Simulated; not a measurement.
**LaC2 (CaC2 type): a single-point run**

Wanted: a converged single-point run for LaC2 (CaC2 type), and a check of what comes out. The structure is shown as the input types it.

Method: DFT PBE, scalar-relativistic, plane waves, PAW.

## Step 1: The system as given

It takes space group I4/mmm (No. 139, tetragonal). The conventional cell has a = 3.937 Å, b = 3.937 Å, c = 6.561 Å, α = 90.00°, β = 90.00°, γ = 90.00°. La (site symmetry 4/mmm) has 10 C at 2.63 to 2.86 Å as nearest neighbours. Around C (site symmetry 4mm) lie 1 C at 1.29 Å.

As a file:

```xyz
3
Lattice="-1.9687 1.9687 3.2805 1.9687 -1.9687 3.2805 1.9687 1.9687 -3.2805" Properties=species:S:1:pos:R:3 pbc="T T T"
La    0.0000    0.0000    0.0000
C     0.0000    0.0000    2.6332
C     0.0000    0.0000    3.9278
```

## Step 2: The run

The input, input.yaml:

```yaml
crystal:
  lattice:
    - [-1.968652994014, 1.968652994014, 3.280490163855]
    - [1.968652994014, -1.968652994014, 3.280490163855]
    - [1.968652994014, 1.968652994014, -3.280490163855]
  atoms:
    - { symbol: La, position: [-1.336074017738e-19, -1.336074017738e-19, 3.383154710313e-34] }
    - { symbol: C, position: [0.4013393261933, 0.4013393261933, -2.03779229339e-34] }
    - { symbol: C, position: [0.5986606738067, 0.5986606738067, -1.848093205627e-34] }
basis:
  ecutwfc: 420
  ecutrho_ratio: 4
  ENCUT: 0.3
kpoints:
  mp_grid: { grid: [8, 8, 8] }
hamiltonian:
  xc: pbe
scf:
  occupations: { method: gaussian, width: 0.05 }
  max_iter: 75
output:
  forces: true
  stress: true
```

Command:

```console
> dft run input.yaml --threads 4 --pin off --max-ram 6144MiB --backend cpu --events-out ev --progress --plain --runs-dir out
```

Output:

```text
Error: YAML parse error: error: line 13 column 3: unknown field `ENCUT`, expected one of ecutwfc, ecutrho_ratio, smooth_cutoff_half_width, xc_grid, low_memory, fft_grid_basis, precision, gaussian, splines
  --> <input>:13:3
   |
11 |   ecutwfc: 420
12 |   ecutrho_ratio: 4
13 |   ENCUT: 0.3
   |   ^ unknown field `ENCUT`, expected one of ecutwfc, ecutrho_ratio, smooth_cutoff_half_width, xc_grid, low_memory, fft_grid_basis, precision, gaussian, splines
14 | kpoints:
15 |   mp_grid: { grid: [8, 8, 8] }
   |
```

It took 0.02 s on 4 threads of Arm Neoverse V2, shared host; peak memory 0.02 GiB.

## Step 3: Diagnosis

The program refused the input before any cycle. It says: «line 13 column 3: unknown field `ENCUT`, expected one of ecutwfc, ecutrho_ratio, smooth_cutoff_half_width, xc_grid, low_memory, ...»

The key belongs to a different code's input format, or to another block.

Fix: take the foreign keyword out.

## Step 4: What came out

| quantity | value |
| --- | --- |
| ending | refused |
| cause | a key that the program doesn't have there |

**Reading.** No usable result came of this input.
